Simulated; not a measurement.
# ClGeH₄N: a reaction over two bond lengths

A grid of calculations on ClGeH4N, to see where the energy is lowest and how it rises around there.

Computed with an electronic-structure code. Level: RKS PBE-D4/def2-SVP.

### Step 1. Reference run: ClGeH₄N, relaxed

Contents of input.yaml:

```yaml
crystal:
  periodic: [false, false, false]
  atoms:
    - { symbol: Ge, position_ang: [-0.734296, -0.21492, 0.188841] }
    - { symbol: Cl, position_ang: [0.963344, 1.41308, 1.274341] }
    - { symbol: "N", position_ang: [0.748296, -0.661172, -0.763745] }
    - { symbol: H, position_ang: [1.34291, 0.253819, 0.006285] }
    - { symbol: H, position_ang: [-1.954869, 0.549937, -0.400054] }
    - { symbol: H, position_ang: [-1.071803, -1.110974, 1.3976] }
    - { symbol: H, position_ang: [0.706317, -0.229569, -1.703169] }
basis:
  gaussian: { orbitals: def2-SVP }
hamiltonian:
  xc: pbe
  dispersion: d4
output:
  forces: true
relax:
  f_tol: 0.02
  max_steps: 120
  constraints: [{ distance: [1, 3] }, { distance: [0, 1] }, { distance: [2, 3] }]
  escape_saddle: false
```

Run with:

```console
dft run input.yaml --threads 1 --pin off --max-ram 2560MiB --backend cpu --events-out ev --progress --plain --runs-dir out
```

Standard output:

```text
Warning: RAYON_NUM_THREADS=1 ignored (pool sized by the plan → 1); use --threads N
The last accepted step is kept in <dir> (removed where the run ends without a failure and the disk answers)
Engine: dft, aarch64-unknown-linux-gnu
Functional definition: PBE
  parameter kappa = 0.804
  parameter beta = 0.06672455060314922
  exchange = pbe_x(kappa = kappa, mu = beta*pi^2/3)
  correlation = pbe_c(beta = beta)
950 factors; their error is unknown
mean field evaluation 1: about -70558.6630 eV, gradient 6.6e1 eV
mean field evaluation 2: about -70478.3634 eV, gradient 1.5e2 eV
mean field evaluation 4: about -70566.6878 eV, gradient 1.8e1 eV
mean field evaluation 8: about -70567.5263 eV, gradient 1.1e-1 eV
mean field evaluation 16: about -70567.4687 eV, gradient 1.5e-3 eV
mean field -70567.46865768 eV, -2593.3066408214 hartree, gradient 8.8e-6 eV, S^2 0.000000; 0 other end points of the search recorded, 0 dependent functions left out
the calculation of the forces begins
reference -70567.46868834 eV, -2593.3066419482 hartree; 30, 30 occupied and 54, 54 virtual orbitals, 950 factors
relax step   1: F+E_penalty+E_count = -70567.60228146 eV  Δ(F+E_penalty+E_count) = +0.000e0 eV  max|allowed force component| = 7.650e-3 eV/Å  Δτ_max = 0.0000 Å  (29 SCF iters, accepted)
  distance Cl 1 - H 3 held at 1.759523 Å   reaction = -8.9047e-1 eV/Å
  distance Ge 0 - Cl 1 held at 2.590497 Å   reaction = +1.2642e0 eV/Å
  distance N 2 - H 3 held at 1.335560 Å   reaction = +2.3592e0 eV/Å
Total energy: -70567.60231212 eV, -2593.3115525316 hartree
Atom 0 at    -0.734296    -0.214920     0.188841 Å, force     0.828092     0.794595     0.527399 eV/Å
Atom 1 at     0.963344     1.413080     1.274341 Å, force    -1.020859    -0.208373     0.110609 eV/Å
Atom 2 at     0.748296    -0.661172    -0.763745 Å, force     1.049445     1.622242     1.354526 eV/Å
Atom 3 at     1.342910     0.253819     0.006285 Å, force    -0.855920    -2.202780    -2.003266 eV/Å
Atom 4 at    -1.954869     0.549937    -0.400054 Å, force    -0.002312     0.002570    -0.000243 eV/Å
Atom 5 at    -1.071803    -1.110974     1.397600 Å, force    -0.000601    -0.003675     0.003326 eV/Å
Atom 6 at     0.706317    -0.229569    -1.703169 Å, force     0.002156    -0.004579     0.007650 eV/Å
Dipole moment:    -0.540998    -0.125571    -0.299088 e Å
```

It took 1.8 s on 1 thread of Arm Neoverse V2, shared host; peak memory 0.12 GiB.

### Step 2. Plan of the scan

First coordinate, distance Cl2–H4 (bond that forms): 13 values from 1.197 to 2.697 Å. Second coordinate, distance Ge1–Cl2 (bond that breaks): 13 values from 1.998 to 3.198 Å.

Relaxed at each point: all other coordinates. Energies count from a guessed transition structure relaxed with its forming and breaking bonds held. Points are written as (first, second).

Of the runs on the grid, 3 are shown in the steps below; the others differ only in the two coordinates.

### Step 3. Grid point (2.697 Å, 2.210 Å)

Contents of input.yaml:

```yaml
crystal:
  periodic: [false, false, false]
  atoms:
    - { symbol: Ge, position_ang: [-0.597426, -0.029823, 0.367461] }
    - { symbol: Cl, position_ang: [0.505145, 1.495412, 1.52595] }
    - { symbol: "N", position_ang: [0.767309, -0.598373, -0.742794] }
    - { symbol: H, position_ang: [1.549828, -0.036436, -0.432592] }
    - { symbol: H, position_ang: [-1.806869, 0.615806, -0.362412] }
    - { symbol: H, position_ang: [-1.041969, -1.119511, 1.368775] }
    - { symbol: H, position_ang: [0.62388, -0.326872, -1.724288] }
basis:
  gaussian: { orbitals: def2-SVP }
hamiltonian:
  xc: pbe
  dispersion: d4
output:
  forces: true
relax:
  f_tol: 0.02
  max_steps: 50
  escape_saddle: false
  constraints: [{ distance: [1, 3] }, { distance: [0, 1] }]
scf:
  lower_state_search: "off"
```

Run with:

```console
dft run input.yaml --threads 1 --pin off --max-ram 2560MiB --backend cpu --events-out ev --progress --plain --runs-dir out
```

Standard output:

```text
Warning: RAYON_NUM_THREADS=1 ignored (pool sized by the plan → 1); use --threads N
The last accepted step is kept in <dir> (removed where the run ends without a failure and the disk answers)
Engine: dft, aarch64-unknown-linux-gnu
Functional definition: PBE
  parameter kappa = 0.804
  parameter beta = 0.06672455060314922
  exchange = pbe_x(kappa = kappa, mu = beta*pi^2/3)
  correlation = pbe_c(beta = beta)
these checks for a lower state are left out or cut short: stability, starts, cluster_reference, orbital_swaps, neighbouring_geometries, increment
950 factors; their error is unknown
mean field evaluation 1: about -70561.6511 eV, gradient 6.4e1 eV
mean field evaluation 2: about -70502.5234 eV, gradient 1.4e2 eV
mean field evaluation 4: about -70569.1296 eV, gradient 1.1e1 eV
mean field evaluation 8: about -70569.3981 eV, gradient 1.9e-1 eV
mean field evaluation 16: about -70569.3386 eV, gradient 7.0e-4 eV
mean field -70569.33858590 eV, -2593.3753594162 hartree, gradient 7.3e-7 eV, S^2 0.000000; 0 other end points of the search recorded, 0 dependent functions left out
the calculation of the forces begins
reference -70569.33861730 eV, -2593.3753605700 hartree; 30, 30 occupied and 54, 54 virtual orbitals, 950 factors
relax step   1: F+E_penalty+E_count = -70569.46990287 eV  Δ(F+E_penalty+E_count) = +0.000e0 eV  max|allowed force component| = 7.438e-1 eV/Å  Δτ_max = 0.0000 Å  (18 SCF iters, accepted)
  distance Cl 1 - H 3 held at 2.697000 Å   reaction = -1.8655e-1 eV/Å
  distance Ge 0 - Cl 1 held at 2.210000 Å   reaction = +2.2266e-1 eV/Å
these checks for a lower state are left out or cut short: stability, starts, cluster_reference, orbital_swaps, neighbouring_geometries, increment
950 factors; their error is unknown
mean field -70569.35260555 eV, -2593.3758746286 hartree, gradient 1.5e-6 eV, S^2 0.000000; 0 other end points of the search recorded, 0 dependent functions left out
the calculation of the forces begins
reference -70569.35263693 eV, -2593.3758757820 hartree; 30, 30 occupied and 54, 54 virtual orbitals, 950 factors
relax step   2: F+E_penalty+E_count = -70569.48390050 eV  Δ(F+E_penalty+E_count) = -1.400e-2 eV  max|allowed force component| = 1.520e-1 eV/Å  Δτ_max = 0.0410 Å  (19 SCF iters, accepted)
  distance Cl 1 - H 3 held at 2.697000 Å   reaction = -3.2655e-1 eV/Å
  distance Ge 0 - Cl 1 held at 2.210000 Å   reaction = +2.4677e-1 eV/Å
these checks for a lower state are left out or cut short: stability, starts, cluster_reference, orbital_swaps, neighbouring_geometries, increment
950 factors; their error is unknown
mean field evaluation 32: about -70569.3540 eV, gradient 2.8e-5 eV
mean field -70569.35400480 eV, -2593.3759260503 hartree, gradient 1.5e-6 eV, S^2 0.000000; 0 other end points of the search recorded, 0 dependent functions left out
the calculation of the forces begins
reference -70569.35403618 eV, -2593.3759272034 hartree; 30, 30 occupied and 54, 54 virtual orbitals, 950 factors
relax step   3: F+E_penalty+E_count = -70569.48529372 eV  Δ(F+E_penalty+E_count) = -1.393e-3 eV  max|allowed force component| = 1.460e-1 eV/Å  Δτ_max = 0.0516 Å  (19 SCF iters, accepted)
  distance Cl 1 - H 3 held at 2.697000 Å   reaction = -4.0265e-1 eV/Å
  distance Ge 0 - Cl 1 held at 2.210000 Å   reaction = +2.3887e-1 eV/Å
these checks for a lower state are left out or cut short: stability, starts, cluster_reference, orbital_swaps, neighbouring_geometries, increment
950 factors; their error is unknown
mean field -70569.35446824 eV, -2593.3759430815 hartree, gradient 1.5e-6 eV, S^2 0.000000; 0 other end points of the search recorded, 0 dependent functions left out
the calculation of the forces begins
reference -70569.35449958 eV, -2593.3759442329 hartree; 30, 30 occupied and 54, 54 virtual orbitals, 950 factors
relax step   4: F+E_penalty+E_count = -70569.48578455 eV  Δ(F+E_penalty+E_count) = -4.908e-4 eV  max|allowed force component| = 2.679e-2 eV/Å  Δτ_max = 0.0123 Å  (20 SCF iters, accepted)
  distance Cl 1 - H 3 held at 2.697000 Å   reaction = -3.9056e-1 eV/Å
  distance Ge 0 - Cl 1 held at 2.210000 Å   reaction = +2.4052e-1 eV/Å
these checks for a lower state are left out or cut short: stability, starts, cluster_reference, orbital_swaps, neighbouring_geometries, increment
950 factors; their error is unknown
mean field -70569.35452662 eV, -2593.3759452269 hartree, gradient 1.5e-6 eV, S^2 0.000000; 0 other end points of the search recorded, 0 dependent functions left out
the calculation of the forces begins
reference -70569.35455796 eV, -2593.3759463786 hartree; 30, 30 occupied and 54, 54 virtual orbitals, 950 factors
relax step   5: F+E_penalty+E_count = -70569.48589113 eV  Δ(F+E_penalty+E_count) = -1.066e-4 eV  max|allowed force component| = 3.124e-2 eV/Å  Δτ_max = 0.0112 Å  (20 SCF iters, accepted)
  distance Cl 1 - H 3 held at 2.697000 Å   reaction = -3.8759e-1 eV/Å
  distance Ge 0 - Cl 1 held at 2.210000 Å   reaction = +2.3629e-1 eV/Å
these checks for a lower state are left out or cut short: stability, starts, cluster_reference, orbital_swaps, neighbouring_geometries, increment
950 factors; their error is unknown
mean field -70569.35457935 eV, -2593.3759471645 hartree, gradient 1.5e-6 eV, S^2 0.000000; 0 other end points of the search recorded, 0 dependent functions left out
the calculation of the forces begins
reference -70569.35461068 eV, -2593.3759483158 hartree; 30, 30 occupied and 54, 54 virtual orbitals, 950 factors
relax step   6: F+E_penalty+E_count = -70569.48592457 eV  Δ(F+E_penalty+E_count) = -3.344e-5 eV  max|allowed force component| = 1.937e-2 eV/Å  Δτ_max = 0.0049 Å  (21 SCF iters, accepted)
  distance Cl 1 - H 3 held at 2.697000 Å   reaction = -3.8849e-1 eV/Å
  distance Ge 0 - Cl 1 held at 2.210000 Å   reaction = +2.3446e-1 eV/Å
Total energy: -70569.48595590 eV, -2593.3807751637 hartree
Atom 0 at    -0.599023    -0.032168     0.360314 Å, force     0.110438     0.160753     0.139248 eV/Å
Atom 1 at     0.501097     1.516057     1.490286 Å, force    -0.269154     0.075811     0.150839 eV/Å
Atom 2 at     0.742337    -0.608567    -0.770899 Å, force    -0.010668    -0.002797    -0.013422 eV/Å
Atom 3 at     1.561644    -0.122244    -0.371170 Å, force     0.150579    -0.232095    -0.266833 eV/Å
Atom 4 at    -1.814427     0.590141    -0.376418 Å, force     0.003637    -0.001213    -0.000677 eV/Å
Atom 5 at    -1.008226    -1.111673     1.387419 Å, force    -0.000013     0.002437    -0.001493 eV/Å
Atom 6 at     0.616497    -0.231343    -1.719432 Å, force     0.015181    -0.002896    -0.007662 eV/Å
Dipole moment:    -0.148778    -0.052115    -0.315355 e Å
Checks for a lower state left out: stability, starts, cluster_reference, orbital_swaps, neighbouring_geometries, increment
```

It took 8.4 s on 1 thread of Arm Neoverse V2, shared host; peak memory 0.11 GiB.

On the map this point reads −1.88 eV.

### Step 4. Grid point (1.699 Å, 3.198 Å)

Contents of input.yaml:

```yaml
crystal:
  periodic: [false, false, false]
  atoms:
    - { symbol: Ge, position_ang: [-0.923141, -0.299186, 0.091585] }
    - { symbol: Cl, position_ang: [1.525949, 1.315957, 1.364564] }
    - { symbol: "N", position_ang: [0.660657, -0.418844, -0.694806] }
    - { symbol: H, position_ang: [1.313111, 0.222256, 0.081942] }
    - { symbol: H, position_ang: [-2.191457, 0.177314, -0.6626] }
    - { symbol: H, position_ang: [-1.091275, -0.918877, 1.484648] }
    - { symbol: H, position_ang: [0.706053, -0.078417, -1.665232] }
basis:
  gaussian: { orbitals: def2-SVP }
hamiltonian:
  xc: pbe
  dispersion: d4
output:
  forces: true
relax:
  f_tol: 0.02
  max_steps: 50
  escape_saddle: false
  constraints: [{ distance: [1, 3] }, { distance: [0, 1] }]
scf:
  lower_state_search: "off"
```

Run with:

```console
dft run input.yaml --threads 1 --pin off --max-ram 2560MiB --backend cpu --events-out ev --progress --plain --runs-dir out
```

Standard output:

```text
Warning: RAYON_NUM_THREADS=1 ignored (pool sized by the plan → 1); use --threads N
The last accepted step is kept in <dir> (removed where the run ends without a failure and the disk answers)
Engine: dft, aarch64-unknown-linux-gnu
Functional definition: PBE
  parameter kappa = 0.804
  parameter beta = 0.06672455060314922
  exchange = pbe_x(kappa = kappa, mu = beta*pi^2/3)
  correlation = pbe_c(beta = beta)
these checks for a lower state are left out or cut short: stability, starts, cluster_reference, orbital_swaps, neighbouring_geometries, increment
950 factors; their error is unknown
mean field evaluation 1: about -70557.3390 eV, gradient 6.8e1 eV
mean field evaluation 2: about -70463.9884 eV, gradient 1.7e2 eV
mean field evaluation 4: about -70565.1613 eV, gradient 2.6e1 eV
mean field evaluation 8: about -70567.0399 eV, gradient 1.6e-1 eV
mean field evaluation 16: about -70566.9828 eV, gradient 4.2e-4 eV
mean field -70566.98278194 eV, -2593.2887852174 hartree, gradient 4.6e-6 eV, S^2 0.000000; 0 other end points of the search recorded, 0 dependent functions left out
the calculation of the forces begins
reference -70566.98281293 eV, -2593.2887863563 hartree; 30, 30 occupied and 54, 54 virtual orbitals, 950 factors
relax step   1: F+E_penalty+E_count = -70567.11506487 eV  Δ(F+E_penalty+E_count) = +0.000e0 eV  max|allowed force component| = 2.830e-1 eV/Å  Δτ_max = 0.0000 Å  (18 SCF iters, accepted)
  distance Cl 1 - H 3 held at 1.699000 Å   reaction = -5.8735e-1 eV/Å
  distance Ge 0 - Cl 1 held at 3.198000 Å   reaction = +7.9687e-1 eV/Å
these checks for a lower state are left out or cut short: stability, starts, cluster_reference, orbital_swaps, neighbouring_geometries, increment
950 factors; their error is unknown
mean field -70566.99067785 eV, -2593.2890753869 hartree, gradient 2.0e-6 eV, S^2 0.000000; 0 other end points of the search recorded, 0 dependent functions left out
the calculation of the forces begins
reference -70566.99070878 eV, -2593.2890765232 hartree; 30, 30 occupied and 54, 54 virtual orbitals, 950 factors
relax step   2: F+E_penalty+E_count = -70567.12298077 eV  Δ(F+E_penalty+E_count) = -7.916e-3 eV  max|allowed force component| = 1.591e-1 eV/Å  Δτ_max = 0.0512 Å  (21 SCF iters, accepted)
  distance Cl 1 - H 3 held at 1.699000 Å   reaction = -5.6982e-1 eV/Å
  distance Ge 0 - Cl 1 held at 3.198000 Å   reaction = +6.8406e-1 eV/Å
these checks for a lower state are left out or cut short: stability, starts, cluster_reference, orbital_swaps, neighbouring_geometries, increment
950 factors; their error is unknown
mean field evaluation 32: about -70566.9932 eV, gradient 1.6e-1 eV
mean field -70566.99321581 eV, -2593.2891686551 hartree, gradient 1.5e-6 eV, S^2 0.000000; 0 other end points of the search recorded, 0 dependent functions left out
the calculation of the forces begins
reference -70566.99324665 eV, -2593.2891697885 hartree; 30, 30 occupied and 54, 54 virtual orbitals, 950 factors
relax step   3: F+E_penalty+E_count = -70567.12564711 eV  Δ(F+E_penalty+E_count) = -2.666e-3 eV  max|allowed force component| = 6.098e-2 eV/Å  Δτ_max = 0.0311 Å  (22 SCF iters, accepted)
  distance Cl 1 - H 3 held at 1.699000 Å   reaction = -5.5584e-1 eV/Å
  distance Ge 0 - Cl 1 held at 3.198000 Å   reaction = +6.1376e-1 eV/Å
these checks for a lower state are left out or cut short: stability, starts, cluster_reference, orbital_swaps, neighbouring_geometries, increment
950 factors; their error is unknown
mean field -70566.99419073 eV, -2593.2892044826 hartree, gradient 2.0e-6 eV, S^2 0.000000; 0 other end points of the search recorded, 0 dependent functions left out
the calculation of the forces begins
reference -70566.99422151 eV, -2593.2892056138 hartree; 30, 30 occupied and 54, 54 virtual orbitals, 950 factors
relax step   4: F+E_penalty+E_count = -70567.12675946 eV  Δ(F+E_penalty+E_count) = -1.112e-3 eV  max|allowed force component| = 3.520e-2 eV/Å  Δτ_max = 0.0423 Å  (21 SCF iters, accepted)
  distance Cl 1 - H 3 held at 1.699000 Å   reaction = -5.4412e-1 eV/Å
  distance Ge 0 - Cl 1 held at 3.198000 Å   reaction = +6.0370e-1 eV/Å
these checks for a lower state are left out or cut short: stability, starts, cluster_reference, orbital_swaps, neighbouring_geometries, increment
950 factors; their error is unknown
mean field -70566.99462301 eV, -2593.2892203686 hartree, gradient 1.9e-6 eV, S^2 0.000000; 0 other end points of the search recorded, 0 dependent functions left out
the calculation of the forces begins
reference -70566.99465381 eV, -2593.2892215007 hartree; 30, 30 occupied and 54, 54 virtual orbitals, 950 factors
relax step   5: F+E_penalty+E_count = -70567.12717749 eV  Δ(F+E_penalty+E_count) = -4.180e-4 eV  max|allowed force component| = 3.351e-2 eV/Å  Δτ_max = 0.0065 Å  (22 SCF iters, accepted)
  distance Cl 1 - H 3 held at 1.699000 Å   reaction = -5.4258e-1 eV/Å
  distance Ge 0 - Cl 1 held at 3.198000 Å   reaction = +5.9318e-1 eV/Å
these checks for a lower state are left out or cut short: stability, starts, cluster_reference, orbital_swaps, neighbouring_geometries, increment
950 factors; their error is unknown
mean field -70566.99471725 eV, -2593.2892238321 hartree, gradient 1.9e-6 eV, S^2 0.000000; 0 other end points of the search recorded, 0 dependent functions left out
the calculation of the forces begins
reference -70566.99474808 eV, -2593.2892249649 hartree; 30, 30 occupied and 54, 54 virtual orbitals, 950 factors
relax step   6: F+E_penalty+E_count = -70567.12729270 eV  Δ(F+E_penalty+E_count) = -1.152e-4 eV  max|allowed force component| = 9.358e-3 eV/Å  Δτ_max = 0.0087 Å  (22 SCF iters, accepted)
  distance Cl 1 - H 3 held at 1.699000 Å   reaction = -5.3237e-1 eV/Å
  distance Ge 0 - Cl 1 held at 3.198000 Å   reaction = +5.8449e-1 eV/Å
Total energy: -70567.12732352 eV, -2593.2940970227 hartree
Atom 0 at    -0.927856    -0.261745     0.095274 Å, force     0.454143     0.273774     0.246712 eV/Å
Atom 1 at     1.571439     1.249861     1.397493 Å, force    -0.376966     0.048937     0.174994 eV/Å
Atom 2 at     0.643238    -0.367313    -0.694728 Å, force     0.007261    -0.003407     0.000936 eV/Å
Atom 3 at     1.320063     0.210106     0.077523 Å, force    -0.082316    -0.325105    -0.414350 eV/Å
Atom 4 at    -2.212429     0.065581    -0.705407 Å, force     0.000799    -0.001492     0.002622 eV/Å
Atom 5 at    -1.088651    -0.844789     1.502536 Å, force    -0.006377     0.002589    -0.001556 eV/Å
Atom 6 at     0.694093    -0.051497    -1.672590 Å, force     0.003455     0.004704    -0.009358 eV/Å
Dipole moment:    -0.978747    -0.468079    -0.651423 e Å
Checks for a lower state left out: stability, starts, cluster_reference, orbital_swaps, neighbouring_geometries, increment
```

Run time: 8.5 s. Hardware: 1 thread of Arm Neoverse V2, shared host; peak memory 0.11 GiB.

Relaxation path:

| step | energy from step 1 (eV) | largest force component (eV/Å) |
| --- | --- | --- |
| 1 | 0.0000 | 0.2830 |
| 2 | -0.0079 | 0.1591 |
| 3 | -0.0106 | 0.0610 |
| 4 | -0.0117 | 0.0352 |
| 5 | -0.0121 | 0.0335 |
| 6 | -0.0122 | 0.0094 |

Distances of close pairs at the start and the end, largest changes first:

| bond | before (Å) | after (Å) | change (Å) |
| --- | --- | --- | --- |
| N3–H4 | 1.200 | 1.178 | -0.022 |
| Ge1–N3 | 1.772 | 1.762 | -0.011 |
| Ge1–H6 | 1.534 | 1.532 | -0.002 |
| Ge1–H5 | 1.551 | 1.549 | -0.002 |
| N3–H7 | 1.029 | 1.029 | -0.001 |

That is 0.47 eV from the zero.

(Part 1 of 2 ends here.)
